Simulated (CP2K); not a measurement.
# A workflow on CH5BCl2S (SMILES C[B-]([SH2+])(Cl)Cl), part 3 of 3

CP2K 2026.2. Earlier steps stand in the parts before.

### Step 4. A saddle-point search at PM3 (run 3)

The input, molecule.xyz:

```xyz
10

C      5.938286     6.071617     7.385560
B      7.212464     6.697790     6.668349
S      8.736429     6.133712     7.669935
Cl     7.340074     6.062808     5.056304
Cl     7.068882     8.432080     6.646469
H      6.053650     4.988331     7.450745
H      5.827623     6.507063     8.379870
H      5.063342     6.313418     6.779895
H      9.051139     7.246902     8.340182
H      9.707205     6.240703     6.755644
```

The input, calc.inp:

```
&GLOBAL
  PROJECT_NAME calc
  RUN_TYPE GEO_OPT
  PRINT_LEVEL LOW
&END GLOBAL

&FORCE_EVAL
  METHOD Quickstep
  &DFT
    &QS
      METHOD PM3
      EPS_DEFAULT 1.0E-10
      &SE
        &COULOMB
          CUTOFF [angstrom] 50
          RC_RANGE [angstrom] 0
        &END COULOMB
        &EXCHANGE
          CUTOFF [angstrom] 50
          RC_RANGE [angstrom] 0
        &END EXCHANGE
      &END SE
    &END QS
    &POISSON
      PERIODIC NONE
      POISSON_SOLVER ANALYTIC
    &END POISSON
    &SCF
      SCF_GUESS ATOMIC
      EPS_SCF 1.0E-08
      MAX_SCF 80
      ADDED_MOS 4
      &DIAGONALIZATION
        ALGORITHM STANDARD
      &END DIAGONALIZATION
      &MIXING
        METHOD DIRECT_P_MIXING
        ALPHA 0.4
      &END MIXING
    &END SCF
    &PRINT
      &MOMENTS
        PERIODIC F
        REFERENCE COM
        MAX_MOMENT 1
      &END MOMENTS
      &MULLIKEN OFF
      &END MULLIKEN
      &HIRSHFELD OFF
      &END HIRSHFELD
    &END PRINT
  &END DFT
  &SUBSYS
    &CELL
      ABC 14.6 13.4 13.3
      PERIODIC NONE
    &END CELL
    &TOPOLOGY
      COORD_FILE_NAME molecule.xyz
      COORD_FILE_FORMAT XYZ
      &CENTER_COORDINATES
      &END CENTER_COORDINATES
    &END TOPOLOGY
  &END SUBSYS
&END FORCE_EVAL

&MOTION
  &GEO_OPT
    TYPE TRANSITION_STATE
    OPTIMIZER CG
    MAX_ITER 80
    MAX_FORCE 6.0E-4
    RMS_FORCE 4.0E-4
    &CG
      &LINE_SEARCH
        TYPE 2PNT
        &2PNT
          MAX_ALLOWED_STEP 0.15
          LINMIN_GRAD_ONLY T
        &END 2PNT
      &END LINE_SEARCH
    &END CG
    &TRANSITION_STATE
      METHOD DIMER
      &DIMER
        DR [angstrom] 0.01
        INTERPOLATE_GRADIENT T
        ANGLE_TOLERANCE [deg] 5.0
        &ROT_OPT
          OPTIMIZER CG
          MAX_ITER 10
          &CG
            &LINE_SEARCH
              TYPE 2PNT
              &2PNT
                MAX_ALLOWED_STEP 0.15
              &END 2PNT
            &END LINE_SEARCH
          &END CG
        &END ROT_OPT
        &DIMER_VECTOR
            0.01992  -0.02263  -0.00490
            0.00913  -0.00565  -0.01147
           -0.01523   0.01175   0.04840
           -0.00641   0.01409  -0.02226
           -0.00230  -0.00704   0.00420
            0.01435  -0.02719  -0.05343
            0.05093  -0.06297   0.01772
            0.00756   0.01263   0.02530
            0.37449   0.42238  -0.41222
            0.00823  -0.63643  -0.30014
        &END DIMER_VECTOR
      &END DIMER
    &END TRANSITION_STATE
  &END GEO_OPT
  &PRINT
    &TRAJECTORY
      &EACH
        GEO_OPT 1
      &END EACH
    &END TRAJECTORY
    &FORCES ON
      &EACH
        GEO_OPT 1
      &END EACH
    &END FORCES
    &RESTART OFF
    &END RESTART
    &RESTART_HISTORY OFF
    &END RESTART_HISTORY
  &END PRINT
&END MOTION
```

Launch:

```sh
$ OMP_NUM_THREADS=1 cp2k.psmp -i calc.inp > calc.out 2>&1
```

The program printed:

```text
CP2K| version string:                                       CP2K version 2026.2
 CP2K| Input file name                                                  calc.inp

 GLOBAL| Basis set file name                                           BASIS_SET
 GLOBAL| Potential file name                                           POTENTIAL
 GLOBAL| Coordinate file name                                       molecule.xyz
 GLOBAL| Method name                                                        CP2K
 GLOBAL| Project name                                                       calc
 GLOBAL| Run type                                                        GEO_OPT
 GLOBAL| FFT library                                                       FFTW3
 GLOBAL| Diagonalization library                                       ScaLAPACK
 GLOBAL| Global print level                                                  LOW
 GLOBAL| Total number of message passing processes                             1
 GLOBAL| Number of threads for this process                                    1
 GLOBAL| CPU model name                                                  UNKNOWN

 GENERATE|  Preliminary Number of Bonds generated:                             0
 GENERATE|  Achieved consistency in connectivity generation.

                                   2008 - 2015

 SEMIEMPIRICAL|                             Coulomb Integral cutoff/taper values
 SEMIEMPIRICAL| Cutoff [a.u.]                                             94.486
 SEMIEMPIRICAL| Taper  [a.u.]                                             94.486
 SEMIEMPIRICAL| Range  [a.u.]                                              0.000

 SEMIEMPIRICAL|                            Exchange Integral cutoff/taper values
 SEMIEMPIRICAL| Cutoff [a.u.]                                             94.486
 SEMIEMPIRICAL| Taper  [a.u.]                                             94.486
 SEMIEMPIRICAL| Range  [a.u.]                                              0.000

 TOTAL NUMBERS AND MAXIMUM NUMBERS

  Total number of            - Atomic kinds:                                   5
                             - Atoms:                                         10
                             - Shell sets:                                    15
                             - Shells:                                        15
                             - Primitive Cartesian functions:                 90
                             - Cartesian basis functions:                     25
                             - Spherical basis functions:                     25

  Maximum angular momentum of the orbital basis functions:                     1

 SCF PARAMETERS         Density guess:                                    ATOMIC
                        --------------------------------------------------------
                        max_scf:                                              80
                        max_scf_history:                                       0
                        max_diis:                                              4
                        --------------------------------------------------------
                        eps_scf:                                        1.00E-08
                        eps_scf_history:                                0.00E+00
                        eps_diis:                                       1.00E-01
                        eps_eigval:                                     1.00E-05
                        --------------------------------------------------------
                        level_shift [a.u.]:                             0.000000
                        added MOs                                         4    0
                        --------------------------------------------------------
                        Mixing method:                           DIRECT_P_MIXING
                        --------------------------------------------------------
                        No outer SCF

 DIMER| Initial dimer vector read from input DIMER_VECTOR section

 DIMER| Dimension of dimer vector (natom * 3)                                 30
 DIMER|     0.019920      -0.022630      -0.004900
 DIMER|     0.009130      -0.005650      -0.011470
 DIMER|    -0.015230       0.011750       0.048400
[... 6 lines of this table left out ...]
 DIMER|     0.008230      -0.636430      -0.300140

 DIMER| Overall translation to be removed from the initial dimer vector
 DIMER|     0.460670      -0.301060      -0.708800
 DIMER| Norm of dimer vector to be normalized by rescaling              0.977375

 *******************************************************************************
 ***                     STARTING GEOMETRY OPTIMIZATION                      ***
 ***                           CONJUGATE GRADIENTS                           ***
 *******************************************************************************

 Extrapolation method: initial_guess

 Number of electrons:                                                         32
 Number of occupied orbitals:                                                 16
 Number of molecular orbitals:                                                20

 Number of orbital functions:                                                 25
 Number of independent orbital functions:                                     25

 SCF WAVEFUNCTION OPTIMIZATION

[... 55 lines left out ...]
  Heat of formation [kcal/mol]:                              -108.06340886751806
[... 66 lines left out ...]
  Total energy [eV]:                                        -1077.21956461286254
[... 65 lines left out ...]
  *** SCF run converged in    27 steps ***
[... 29 lines left out ...]
 OPT| Convergence limit for angle step size                         0.0872664626
[... 51 lines left out ...]
 SE_DIPOLE| Moment [a.u.]          -1.62399309       0.55621002      -1.50220256
[... 86 lines left out ...]
  *** SCF run converged in    26 steps ***
[... 47 lines left out ...]
  Step     Update method      Time    Convergence         Total energy    Change
[... 52 lines left out ...]
 SE_DIPOLE| Derivative [a.u.]       0.00000000       0.00000000       0.00000000
[... 31 lines left out ...]
 OPT| Maximum gradient is converged                                          YES
[... 65 lines left out ...]
 SE_DIPOLE| Dipole type                                             non-periodic
[... 56 lines left out ...]
  Heat of formation [kcal/mol]:                              -107.90964403215212
[... 71 lines left out ...]
  Total energy [eV]:                                        -1077.21774104597057
[... 23 lines left out ...]
 OPT| Angle step size is converged                                           YES
[... 82 lines left out ...]
 SE_DIPOLE| Moment [Debye]         -4.17741923       1.43722527      -3.73090429
[... 81 lines left out ...]
 SE_DIPOLE| Moment [a.u.]          -1.64352333       0.56544800      -1.46785090
[... 29 lines left out ...]
 OPT| RMS step size is converged                                              NO
[... 60 lines left out ...]
  Total energy [eV]:                                        -1077.20780520342964
[... 53 lines left out ...]
  *** SCF run converged in    23 steps ***
[... 42 lines left out ...]
  Step     Update method      Time    Convergence         Total energy    Change
[... 48 lines left out ...]
 SE_DIPOLE| Derivative [a.u.]       0.00000000       0.00000000       0.00000000
[... 96 lines left out ...]
 SE_DIPOLE| Dipole type                                             non-periodic
[... 30 lines left out ...]
 SE_DIPOLE| Moment [Debye]         -3.45097738       3.29614302      -1.66608910
[... 74 lines left out ...]
 SE_DIPOLE| Moment [a.u.]          -1.35771907       1.29680250      -0.65548989
[... 29 lines left out ...]
 OPT| RMS step size is converged                                              NO
[... 56 lines left out ...]
  Total energy [eV]:                                        -1076.79234246955639
[... 47 lines left out ...]
  *** SCF run converged in    17 steps ***
[... 42 lines left out ...]
  Step     Update method      Time    Convergence         Total energy    Change
[... 38 lines left out ...]
 SE_DIPOLE| Derivative [a.u.]       0.00000000       0.00000000       0.00000000
[... 89 lines left out ...]
 SE_DIPOLE| Dipole type                                             non-periodic
[... 80 lines left out ...]
  Heat of formation [kcal/mol]:                               -99.38714878626321
[... 28 lines left out ...]
 OPT| Maximum step size is converged                                          NO
[... 26 lines left out ...]
  Step     Update method      Time    Convergence         Total energy    Change
[... 44 lines left out ...]
 SE_DIPOLE| Derivative [a.u.]       0.00000000       0.00000000       0.00000000
[... 58 lines left out ...]
 SE_DIPOLE| Moment [Debye]         -3.46542888       3.43961561      -1.69661826
[... 65 lines left out ...]
 SE_DIPOLE| Moment [a.u.]          -1.36470841       1.35330369      -0.66669129
[... 87 lines left out ...]
  Total energy [eV]:                                        -1076.85591867125277
[... 69 lines left out ...]
  *** SCF run converged in    26 steps ***
[... 31 lines left out ...]
 OPT| Total energy [hartree]                                        0.0035003710
[... 17 lines left out ...]
 OPT| Convergence limit for RMS gradient                            0.0004000000
[... 58 lines left out ...]
 SE_DIPOLE| Moment [a.u.]          -1.39656527       1.38338098      -0.70009902
[... 60 lines left out ...]
 SE_DIPOLE| Dipole type                                             non-periodic
[... 67 lines left out ...]
  Heat of formation [kcal/mol]:                               -99.75040475002791
[... 52 lines left out ...]
  Step     Update method      Time    Convergence         Total energy    Change
[... 43 lines left out ...]
 SE_DIPOLE| Derivative [a.u.]       0.00000000       0.00000000       0.00000000
[... 28 lines left out ...]
 Number of independent orbital functions:                                     25

 SCF WAVEFUNCTION OPTIMIZATION

  Step     Update method      Time    Convergence         Total energy    Change
  ------------------------------------------------------------------------------
     1 P_Mix/Diag. 0.40E+00    0.0     0.00640507       -39.5751924331 -3.96E+01
     2 P_Mix/Diag. 0.40E+00    0.0     0.00529664       -39.5752793979 -8.70E-05
     3 DIIS/Diag.  0.57E-03    0.0     0.00916335       -39.5753494271 -7.00E-05
     4 DIIS/Diag.  0.42E-03    0.0     0.00116655       -39.5755359605 -1.87E-04
     5 DIIS/Diag.  0.56E-03    0.0     0.00073141       -39.5755315604  4.40E-06
     6 DIIS/Diag.  0.47E-03    0.0     0.00343303       -39.5755344641 -2.90E-06
     7 DIIS/Diag.  0.24E-04    0.0     0.00009767       -39.5755403959 -5.93E-06
     8 DIIS/Diag.  0.94E-05    0.0     0.00004786       -39.5755404081 -1.22E-08
     9 DIIS/Diag.  0.13E-05    0.0     0.00000567       -39.5755404105 -2.37E-09
    10 DIIS/Diag.  0.45E-06    0.0     0.00000239       -39.5755404105 -4.24E-11
    11 DIIS/Diag.  0.14E-06    0.0     0.00000051       -39.5755404105 -5.83E-12
    12 DIIS/Diag.  0.91E-07    0.0     0.00000021       -39.5755404105 -1.35E-13
    13 DIIS/Diag.  0.79E-07    0.0     0.00000032       -39.5755404105 -1.21E-13
    14 DIIS/Diag.  0.36E-07    0.0     0.00000013       -39.5755404105 -1.28E-13
    15 DIIS/Diag.  0.52E-07    0.0     0.00000007       -39.5755404105  0.00E+00
    16 DIIS/Diag.  0.39E-07    0.0     0.00000006       -39.5755404105 -5.68E-14
    17 DIIS/Diag.  0.31E-07    0.0     0.00000005       -39.5755404105  4.97E-14
    18 DIIS/Diag.  0.24E-07    0.0     0.00000001       -39.5755404105 -4.26E-14
    19 DIIS/Diag.  0.22E-07    0.0     0.00000003       -39.5755404105  2.13E-14
    20 DIIS/Diag.  0.18E-07    0.0     0.00000002       -39.5755404105 -3.55E-14
    21 DIIS/Diag.  0.15E-07    0.0     0.00000002       -39.5755404105 -7.11E-15
    22 DIIS/Diag.  0.13E-07    0.0     0.00000001       -39.5755404105  1.42E-14
    23 DIIS/Diag.  0.11E-07    0.0     0.00000001       -39.5755404105  4.97E-14
    24 DIIS/Diag.  0.97E-08    0.0     0.00000001       -39.5755404105 -7.11E-15
    25 DIIS/Diag.  0.83E-08    0.0     8.0755E-09       -39.5755404105  2.84E-14

  *** SCF run converged in    25 steps ***

  Core-core repulsion energy [eV]:                           2175.01765443654085
  Core Hamiltonian energy [eV]:                             -1606.22510066401469
  Two-electron integral energy [eV]:                        -3291.39555042724396
  Electronic energy [eV]:                                   -3251.92287587763667

  Total energy [eV]:                                        -1076.90522144109559

  Atomic reference energy [eV]:                              1072.53539892371759
  Heat of formation [kcal/mol]:                              -100.77050916293231

 SE_DIPOLE| Dipole type                                             non-periodic
 SE_DIPOLE| Moment [a.u.]          -1.46438600       1.37360741      -0.72291834
 SE_DIPOLE| Moment [Debye]         -3.72209760       3.49136146      -1.83747495
 SE_DIPOLE| Derivative [a.u.]       0.00000000       0.00000000       0.00000000

 ENERGY| Total FORCE_EVAL ( QS ) energy [hartree]            -39.575540410511991
 DIMER| Correcting gradients for Translation with standard method

 ROT| Rotational analysis information
 ROT| Principal axes and moments of inertia [a.u.]
 ROT|                           1                   2                   3
 ROT| Eigenvalues      5.73024738311E+01   1.05640322301E+02   1.21893423848E+02
 ROT|      x              0.994492781549     -0.079873773499     -0.067854902204
 ROT|      y              0.100202934596      0.914389049423      0.392239771305
 ROT|      z              0.030716108874     -0.396878881527      0.917356895681
 ROT| Number of rotovibrational vectors                                        6

 OPT| **************************************************************************
 OPT| Step number                                                             80
 OPT| Optimization method                                                     CG
 OPT| Total energy [hartree]                                        0.0057236304
 OPT| Effective energy change [hartree]                             0.0022232594
 OPT| Decrease in energy                                                      NO
 OPT| Used time [s]                                                        0.277
 OPT|
 OPT| Maximum step size                                             0.0473629552
 OPT| Convergence limit for maximum step size                       0.0030000000
 OPT| Maximum step size is converged                                          NO
 OPT|
 OPT| RMS step size                                                 0.0185323757
 OPT| Convergence limit for RMS step size                           0.0015000000
 OPT| RMS step size is converged                                              NO
 OPT|
 OPT| Maximum gradient                                              0.0084672440
 OPT| Convergence limit for maximum gradient                        0.0006000000
 OPT| Maximum gradient is converged                                           NO
 OPT|
 OPT| RMS gradient                                                  0.0033130987
 OPT| Convergence limit for RMS gradient                            0.0004000000
 OPT| RMS gradient is converged                                               NO
 OPT| **************************************************************************
 OPT| Estimated peak process memory after this step [MiB]                    139

 *** MAXIMUM NUMBER OF OPTIMIZATION STEPS REACHED ***
 ***        EXITING GEOMETRY OPTIMIZATION         ***

 write_final_structure: Optimization not yet converged, writing XYZ file anyway:
  calc-FINAL-1_80.xyz

 write_final_structure: Optimization not yet converged, writing CIF file anyway:
  calc-FINAL-1_80.cif

 write_final_structure: Done!

 MEMORY| Estimated peak process memory [MiB]                                 139

 -------------------------------------------------------------------------------
 -                                                                             -
 -                                T I M I N G                                  -
 -                                                                             -
 -------------------------------------------------------------------------------
 SUBROUTINE                       CALLS  ASD         SELF TIME        TOTAL TIME
                                MAXIMUM       AVERAGE  MAXIMUM  AVERAGE  MAXIMUM
 CP2K                                 1  1.0    0.004    0.004   23.533   23.533
 cp_geo_opt                           1  2.0    0.000    0.000   23.521   23.521
 geoopt_cg                           81  7.9    0.005    0.005   23.521   23.521
[... 6 lines of this table left out ...]
 scf_env_do_scf                     401 13.2    0.021    0.021   21.193   21.193
 scf_env_do_scf_inner_loop        10940 14.1    0.743    0.743   21.170   21.170
 qs_scf_new_mos                   10940 15.1    0.125    0.125   14.350   14.350
 cg_linmin                          161  7.5    0.000    0.000   14.063   14.063
 tslmin_2pnt                         80  6.0    0.002    0.002    9.538    9.538
 cp_rot_opt                          80  7.0    0.001    0.001    9.128    9.128
 -------------------------------------------------------------------------------

 -------------------------------------------------------------------------------
```

Wall time 24 s (1 thread of Arm Neoverse N1, shared host); peak memory 0.14 GiB.

No converged result was reached.

### Step 5. What came out

The summary covers parts 1 to 3.

| quantity | value |
| --- | --- |
| run 1, PM3: total energy at the end | -39.58809 Eh |
| run 1, PM3: dipole moment | 5.83 D |
| run 1, PM3: heat of formation | -108.6 kcal/mol |
| run 2, PM3: lowest harmonic wavenumber | 63 cm⁻¹ |
| run 2, PM3: highest harmonic wavenumber | 3193 cm⁻¹ |
| run 2, PM3: zero-point energy | 153.6 kJ/mol |
| run 3, PM3 | no result (not converged) |

The optimisation (run 1, PM3) took 54 steps. All 24 modes (run 2, PM3) are real, so the shape is a minimum at this level. 1 of the 3 runs did not end normally.
